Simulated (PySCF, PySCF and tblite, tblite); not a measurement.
**nido-2,3-C2B4H8 (SiH3 for H, site c on C) (C2H10B4Si): a path driven as a shift of bonds, and NMR exchange**

How fast is a shift of bonds in nido-2,3-C2B4H8 (SiH3 for H, site c on C) (C2H10B4Si), and when do the exchanging lines merge?

Programs: PySCF 2.14.0 with density-fitted response routines of our own, and tblite 0.8.0. All values are computed, except where a source is named. Atoms count from 0 throughout.

### 1 The molecule as given

17 atoms, charge 0, multiplicity 1; geometry from: force field or distance geometry start.

Bonds of the start (Å): B1–B3 1.83, B1–B4 1.81, B1–H15 1.28, B1–H7 1.18, B2–B3 1.82, B2–B4 1.80, B2–C5 1.53, B2–H16 1.31, B2–H8 1.17, B3–B4 1.73, B3–H15 1.34, B3–H16 1.32, B3–H9 1.17, B4–C5 1.79, B4–H10 1.16, C0–B1 1.52, C0–B4 1.76, C0–C5 1.42, C0–H6 1.08, C5–Si11 1.88, Si11–H12 1.46, Si11–H13 1.46, Si11–H14 1.46.

### 2 GFN2-xTB relaxation, start minimum

Job settings and geometry (Å):

```
{"job": {"xc": "GFN2-xTB", "basis": "xTB", "kind": "relax"}, "charge": 0, "multiplicity": 1}
C     -1.007200    -0.604600     0.302000
B     -1.342100     0.506100     1.277500
B      0.701800     0.990000    -0.550000
B     -0.108300     1.790200     0.869000
B      0.415300     0.143400     1.015400
C      0.015000    -0.369700    -0.656200
H     -1.374900    -1.616600     0.410700
H     -1.996100     0.373100     2.247500
H      1.688100     1.279400    -1.107900
H      0.213300     2.726400     1.496200
H      1.166600    -0.458600     1.667300
Si     0.669800    -1.832200    -1.639700
H      1.441200    -1.335800    -2.776700
H     -0.483700    -2.594400    -2.124000
H      1.513400    -2.713000    -0.833900
H     -1.444100     1.695500     0.822000
H     -0.075300     2.032800    -0.429200
```

On the command line:

```bash
> OMP_NUM_THREADS=1 python ens_run.py task.json out
```

The driver reads the study from task.json and runs its stages one after another.

Log:

```text
step      E/eV     max force
  0    -434.87276    0.355
  1    -434.87756    0.138
  2    -434.87895    0.085
  3    -434.87994    0.063
  4    -434.88032    0.038
  5    -434.88046    0.027
  6    -434.88055    0.024
  7    -434.88063    0.023
  8    -434.88068    0.018
  9    -434.88071    0.010
 10    -434.88073    0.010
 11    -434.88074    0.008
 12    -434.88075    0.009
 13    -434.88077    0.009
 14    -434.88077    0.009
 15    -434.88078    0.006
 16    -434.88079    0.007
 17    -434.88079    0.008
 18    -434.88080    0.008
 19    -434.88081    0.009
 20    -434.88082    0.007
 21    -434.88083    0.006
 22    -434.88084    0.007
 23    -434.88084    0.008
 24    -434.88085    0.008
 25    -434.88086    0.007
 26    -434.88087    0.010
 27    -434.88089    0.011
 28    -434.88092    0.011
 29    -434.88094    0.012
 30    -434.88097    0.013
 31    -434.88101    0.018
 32    -434.88106    0.019
 33    -434.88111    0.017
 34    -434.88116    0.022
 35    -434.88122    0.019
 36    -434.88128    0.020
 37    -434.88135    0.023
 38    -434.88141    0.026
 39    -434.88149    0.024
 40    -434.88158    0.028
 41    -434.88168    0.027
 42    -434.88177    0.027
 43    -434.88184    0.032
 44    -434.88191    0.028
 45    -434.88196    0.038
 46    -434.88205    0.029
 47    -434.88214    0.021
 48    -434.88220    0.020
 49    -434.88230    0.031
 50    -434.88243    0.034
 51    -434.88256    0.023
 52    -434.88266    0.026
 53    -434.88274    0.031
 54    -434.88289    0.041
 55    -434.88318    0.049
 56    -434.88351    0.047
 57    -434.88378    0.041
 58    -434.88401    0.044
 59    -434.88410    0.087
 60    -434.88453    0.029
 61    -434.88473    0.025
 62    -434.88505    0.030
 63    -434.88515    0.028
 64    -434.88547    0.025
 65    -434.88564    0.024
 66    -434.88580    0.028
 67    -434.88591    0.030
 68    -434.88602    0.027
 69    -434.88610    0.020
 70    -434.88616    0.018
 71    -434.88619    0.014
 72    -434.88623    0.013
 73    -434.88626    0.015
 74    -434.88630    0.019
 75    -434.88634    0.016
 76    -434.88636    0.014
 77    -434.88637    0.011
 78    -434.88639    0.012
 79    -434.88640    0.012
 80    -434.88642    0.011
 81    -434.88645    0.013
 82    -434.88648    0.014
 83    -434.88650    0.013
 84    -434.88651    0.012
 85    -434.88653    0.008
 86    -434.88654    0.007
 87    -434.88655    0.009
 88    -434.88656    0.009
 89    -434.88658    0.009
 90    -434.88659    0.007
 91    -434.88660    0.007
 92    -434.88661    0.009
 93    -434.88662    0.009
 94    -434.88663    0.007
 95    -434.88664    0.005
 96    -434.88665    0.008
 97    -434.88665    0.009
 98    -434.88666    0.005
 99    -434.88666    0.004
100    -434.88667    0.004
101    -434.88667    0.006
102    -434.88667    0.008
103    -434.88668    0.004
104    -434.88668    0.004
105    -434.88668    0.004
106    -434.88668    0.004
107    -434.88669    0.003
108    -434.88669    0.002
```

Gain 0.014 eV; displacement 0.32 Å root mean square.

### 3 Relaxed scan, to the middle

Job settings and geometry (Å):

```
{"job": {"xc": "GFN2-xTB", "basis": "xTB", "coordinate": [["d", [16, 2], 1], ["d", [16, 4], -1]], "kind": "drive"}, "charge": 0, "multiplicity": 1}
C     -0.945942    -0.652712     0.398859
B     -1.269627     0.462380     1.368008
B      0.598092     1.013302    -0.622333
B     -0.152448     1.802255     0.833259
B      0.483015     0.203759     0.978104
C      0.009771    -0.391551    -0.631302
H     -1.227815    -1.687189     0.568240
H     -1.858397     0.324929     2.372290
H      1.529544     1.343005    -1.253306
H      0.152534     2.785801     1.395022
H      1.313261    -0.324152     1.608896
Si     0.657460    -1.837575    -1.641089
H      1.916300    -1.492092    -2.305534
H     -0.368791    -2.142358    -2.651077
H      0.861103    -3.031262    -0.808511
H     -1.478610     1.630426     0.862495
H     -0.226437     2.005064    -0.481920
```

Log:

```text
point  coordinate     E/eV
  0     -0.991     -434.85236
  1     -0.846     -434.75360
  2     -0.672     -434.63302
  3     -0.511     -434.54625
  4     -0.352     -434.45518
  5     -0.194     -434.35582
  6     -0.035     -434.24942
```

The highest point is number 6, 13.9 kcal/mol above the first.

### 4 Relaxed scan, from the middle, back

Job settings and geometry (Å):

```
{"job": {"xc": "GFN2-xTB", "basis": "xTB", "coordinate": [["d", [16, 2], 1], ["d", [16, 4], -1]], "kind": "drive"}, "charge": 0, "multiplicity": 1}
C     -0.866214    -0.631046     0.297512
B     -1.351014     0.494993     1.167167
B      0.843006     0.763983    -0.856982
B     -0.219414     2.009716     0.956425
B      0.556436     0.445527     0.754656
C      0.052440    -0.473978    -0.782745
H     -1.065233    -1.658969     0.598165
H     -1.847656     0.257249     2.204705
H      1.467750     1.367442    -1.621072
H     -0.054903     2.431373     2.048344
H      1.276183    -0.067001     1.530976
Si     0.652970    -2.050221    -1.636032
H      1.911678    -1.826430    -2.346640
H     -0.409181    -2.409841    -2.583755
H      0.830238    -3.134320    -0.663522
H     -1.591536     1.625190     0.741001
H     -0.217052     2.883689     0.180223
```

Log:

```text
point  coordinate     E/eV
  0     -0.203     -434.36086
  1     -0.338     -434.44725
  2     -0.472     -434.52542
  3     -0.607     -434.59843
  4     -0.752     -434.68169
  5     -0.891     -434.78949
  6     -1.011     -434.86044
  7     -1.127     -434.88533
```

### 5 Relaxed scan, from the middle, on

job is that of step 4.

Log:

```text
point  coordinate     E/eV
  0      0.073     -434.17172
  1      0.217     -434.06494
  2      0.358     -433.94959
  3      0.501     -433.82610
  4      0.642     -433.69369
  5      0.794     -433.55652
  6      0.952     -433.44250
  7      1.119     -433.72499
```

The highest point is number 6, 16.8 kcal/mol above the first.

### 6 Nudged elastic band, leg 1

Job settings and geometry (Å):

```
{"job": {"xc": "GFN2-xTB", "basis": "xTB", "kind": "neb"}, "charge": 0, "multiplicity": 1}
C     -0.960167    -0.646553     0.380209
B     -1.290572     0.464935     1.351345
B      0.610023     1.014995    -0.607973
B     -0.156569     1.800262     0.841107
B      0.465493     0.196864     0.985874
C      0.012304    -0.385575    -0.634276
H     -1.251558    -1.680138     0.539060
H     -1.894585     0.325226     2.346195
H      1.553227     1.341465    -1.222971
H      0.147344     2.778505     1.412445
H      1.282368    -0.341208     1.625448
Si     0.665537    -1.832483    -1.639503
H      1.880637    -1.454686    -2.365167
H     -0.392612    -2.196135    -2.595732
H      0.948382    -3.000586    -0.794049
H     -1.483853     1.637698     0.850338
H     -0.209860     2.011167    -0.474128
```

Log:

```text
image   E - E0 / eV
  0       0.0000
  1       0.4172
  2       1.1598
  3       1.3643
  4       1.1608
  5       1.1143
  6       1.0982
```

The highest point is number 3, 31.5 kcal/mol above the first.

### 7 Saddle search, leg 1

Job settings and geometry (Å):

```
{"job": {"xc": "GFN2-xTB", "basis": "xTB", "kind": "saddle"}, "charge": 0, "multiplicity": 1}
C     -1.056676    -0.736917     0.109240
B     -1.570371     0.377962     0.978075
B      0.879856     0.649542    -0.826438
B     -0.046328     2.083483     1.279601
B      1.223151     1.123470     0.653840
C      0.046938    -0.635000    -0.699721
H     -1.532469    -1.715438     0.173116
H     -2.307709     0.208432     1.869373
H      1.072222     1.115142    -1.884603
H     -0.220799     2.090012     2.449359
H      2.105357     0.859686     1.381486
Si     0.618965    -2.216042    -1.584509
H      1.883487    -2.020115    -2.295042
H     -0.437486    -2.585683    -2.535667
H      0.769316    -3.284685    -0.590214
H     -1.272889     1.527043     0.726294
H     -0.154563     3.159108     0.795809
```

Log:

```text
step      E/eV     max force
  0    -433.52229   0.0481
  1    -433.52842   0.0407
  2    -433.53587   0.1064
  3    -433.53125   0.0352
  4    -433.53687   0.0355
  5    -433.54163   0.0393
  6    -433.54424   0.0317
  7    -433.54617   0.0631
  8    -433.54531   0.0193
  9    -433.54639   0.0247
 10    -433.54682   0.0272
 11    -433.54702   0.0150
 12    -433.54709   0.0394
 13    -433.54710   0.0057
 14    -433.54719   0.0130
 15    -433.54728   0.0157
 16    -433.54738   0.0093
 17    -433.54745   0.0253
 18    -433.54743   0.0033
lowest wavenumbers (cm-1): -150.5 29.5 74.0 125.1 164.9 222.9
```

Point group C1; 1 imaginary mode, 150i cm⁻¹, carried by B4, H10, B1, B3. Steps downhill from it reached both ends.

### 8 DFT refinement, start: PBE0-D3(BJ)/def2-SVP

Job settings and geometry (Å):

```
{"job": {"xc": "PBE0", "basis": "def2-SVP", "kind": "refine"}, "charge": 0, "multiplicity": 1}
C     -0.945942    -0.652712     0.398859
B     -1.269627     0.462380     1.368008
B      0.598092     1.013302    -0.622333
B     -0.152448     1.802255     0.833259
B      0.483015     0.203759     0.978104
C      0.009771    -0.391551    -0.631302
H     -1.227815    -1.687189     0.568240
H     -1.858397     0.324929     2.372290
H      1.529544     1.343005    -1.253306
H      0.152534     2.785801     1.395022
H      1.313261    -0.324152     1.608896
Si     0.657460    -1.837575    -1.641089
H      1.916300    -1.492092    -2.305534
H     -0.368791    -2.142358    -2.651077
H      0.861103    -3.031262    -0.808511
H     -1.478610     1.630426     0.862495
H     -0.226437     2.005064    -0.481920
```

Log:

```text
step      E/eV     max force
  0    -12804.39001   1.1166
  1    -12804.55513   0.4637
  2    -12804.58136   0.1490
  3    -12804.58005   0.2527
  4    -12804.57961   0.1871
  5    -12804.58457   0.0494
  6    -12804.58541   0.0222
  7    -12804.58600   0.0348
  8    -12804.58661   0.0443
  9    -12804.58713   0.0314
 10    -12804.58785   0.0258
 11    -12804.58810   0.0669
 12    -12804.58836   0.0214
 13    -12804.58850   0.0072
```

It took 2.9 min on 1 thread of Arm Neoverse V2, shared host; peak memory 0.62 GiB.

The energy fell by 0.198 eV, and the atoms moved 0.18 Å (root mean square).

**DFT refinement, saddle of leg 1: PBE0-D3(BJ)/def2-SVP**

Job settings and geometry (Å):

```
{"job": {"xc": "PBE0", "basis": "def2-SVP", "kind": "refine"}, "charge": 0, "multiplicity": 1}
C     -1.088628    -0.784366     0.192263
B     -1.599785     0.290871     1.100630
B      0.798006     0.648368    -0.846314
B      0.018476     2.150884     1.179191
B      1.221682     1.059057     0.625267
C     -0.016978    -0.630859    -0.653963
H     -1.532083    -1.778497     0.247293
H     -2.360810     0.113991     1.970714
H      0.930464     1.124584    -1.905494
H     -0.015352     2.376878     2.338787
H      2.059044     0.679832     1.352356
Si     0.643169    -2.152756    -1.582243
H      2.060978    -1.989152    -1.910438
H     -0.143319    -2.293212    -2.813484
H      0.462655    -3.341666    -0.742153
H     -1.215055     1.431722     0.942033
H     -0.222466     3.094321     0.505553
```

Log:

```text
step      E/eV     max force
  0    -12800.24893   1.3025
  1    -12800.42790   0.9810
  2    -12800.56102   0.7035
  3    -12800.67067   0.4520
  4    -12800.75932   0.3047
  5    -12800.84390   0.3177
  6    -12800.91647   0.4422
  7    -12800.94630   0.7554
  8    -12800.95996   0.3176
  9    -12800.99600   0.4051
 10    -12801.00703   0.7233
 11    -12801.01077   0.3190
 12    -12801.02472   0.3023
 13    -12801.04978   0.3508
 14    -12801.07896   0.2829
 15    -12801.09847   0.5027
 16    -12801.08158   0.2679
 17    -12801.06634   0.2731
 18    -12801.06163   0.2380
 19    -12801.04618   0.2372
 20    -12801.02068   0.3364
 21    -12801.01426   0.2269
 22    -12801.01703   0.3240
 23    -12801.02283   0.2681
 24    -12801.02825   0.3273
```

Wall time 5.7 min (1 thread of Arm Neoverse V2, shared host); peak memory 0.62 GiB.

Diagnosis: The run ended before it met its thresholds. Numbers from the part that failed are no properties of the molecule.

### 9 Shieldings, start: PBE0/pcSseg-1

Job settings and geometry (Å):

```
{"job": {"kind": "nmr", "xc": "PBE0", "basis": "pcSseg-1", "pop": false}, "charge": 0, "multiplicity": 1}
C     -0.945942    -0.652712     0.398859
B     -1.269627     0.462380     1.368008
B      0.598092     1.013302    -0.622333
B     -0.152448     1.802255     0.833259
B      0.483015     0.203759     0.978104
C      0.009771    -0.391551    -0.631302
H     -1.227815    -1.687189     0.568240
H     -1.858397     0.324929     2.372290
H      1.529544     1.343005    -1.253306
H      0.152534     2.785801     1.395022
H      1.313261    -0.324152     1.608896
Si     0.657460    -1.837575    -1.641089
H      1.916300    -1.492092    -2.305534
H     -0.368791    -2.142358    -2.651077
H      0.861103    -3.031262    -0.808511
H     -1.478610     1.630426     0.862495
H     -0.226437     2.005064    -0.481920
```

Log:

```text
coarse grid: 14344 points
cycle   1  E = -470.6482770715  dE =  1.139e+00  |g| = 3.471e-01  |ddm| = 3.678e+00
cycle   2  E = -470.6448161993  dE =  3.461e-03  |g| = 3.816e-01  |ddm| = 8.655e-01
cycle   3  E = -470.6866773688  dE = -4.186e-02  |g| = 5.700e-02  |ddm| = 4.764e-01
cycle   4  E = -470.6873204811  dE = -6.431e-04  |g| = 2.889e-02  |ddm| = 8.865e-02
cycle   5  E = -470.6875355582  dE = -2.151e-04  |g| = 9.177e-03  |ddm| = 4.015e-02
cycle   6  E = -470.6875590635  dE = -2.351e-05  |g| = 1.547e-03  |ddm| = 1.060e-02
cycle   7  E = -470.6875597867  dE = -7.231e-07  |g| = 2.935e-04  |ddm| = 2.286e-03
final grid: 132896 points
cycle   8  E = -470.7187447901  dE = -4.255e-05  |g| = 8.051e-03  |ddm| = 4.447e-02
cycle   9  E = -470.7187334689  dE =  1.132e-05  |g| = 1.041e-02  |ddm| = 1.997e-02
cycle  10  E = -470.7187634725  dE = -3.000e-05  |g| = 1.036e-03  |ddm| = 1.116e-02
cycle  11  E = -470.7187637697  dE = -2.971e-07  |g| = 2.772e-04  |ddm| = 1.421e-03
cycle  12  E = -470.7187637901  dE = -2.044e-08  |g| = 7.258e-05  |ddm| = 3.771e-04
cycle  13  E = -470.7187637916  dE = -1.463e-09  |g| = 2.093e-05  |ddm| = 1.076e-04
cycle  14  E = -470.7187637917  dE = -1.106e-10  |g| = 4.785e-06  |ddm| = 2.890e-05
converged SCF energy = -470.7187637917

GIAO shielding tensors (ppm)
atom      isotropic    diamagn.    paramagn.     s11        s22        s33       span
  0 C       46.715     259.602    -212.887    -53.342     16.013    177.475    230.817
  1 B      106.586     198.376     -91.790     75.777    107.474    136.505     60.728
  2 B      105.620     198.388     -92.769     76.528    106.293    134.038     57.510
  3 B      106.446     200.062     -93.616     91.031     93.458    134.848     43.817
  4 B      159.547     203.309     -43.762    135.996    146.829    195.817     59.821
  5 C       51.978     265.895    -213.917    -41.580     -4.899    202.413    243.994
  6 H       24.661      33.754      -9.092     20.849     26.124     27.012      6.163
  7 H       27.582      29.820      -2.238     24.095     26.291     32.361      8.266
  8 H       27.597      31.126      -3.530     23.605     27.300     31.885      8.280
  9 H       27.641      28.661      -1.020     23.809     25.821     33.294      9.484
 10 H       32.886      31.421       1.465     26.153     27.478     45.027     18.874
 11 Si     416.388     881.072    -464.684    363.415    418.009    467.740    104.324
 12 H       27.204      29.162      -1.959     22.957     26.302     32.352      9.395
 13 H       27.030      28.952      -1.922     23.905     24.845     32.339      8.434
 14 H       27.472      29.559      -2.087     23.671     26.039     32.706      9.035
 15 H       34.198      30.438       3.760     27.697     33.536     41.361     13.664
 16 H       34.163      31.174       2.989     28.601     32.827     41.062     12.461
```

Wall time 19 s (1 thread of Arm Neoverse V2, shared host); peak memory 0.81 GiB.

This run: HOMO -7.56 eV, LUMO -0.68 eV; dipole 0.90 D.

[end of part 1 of 2]
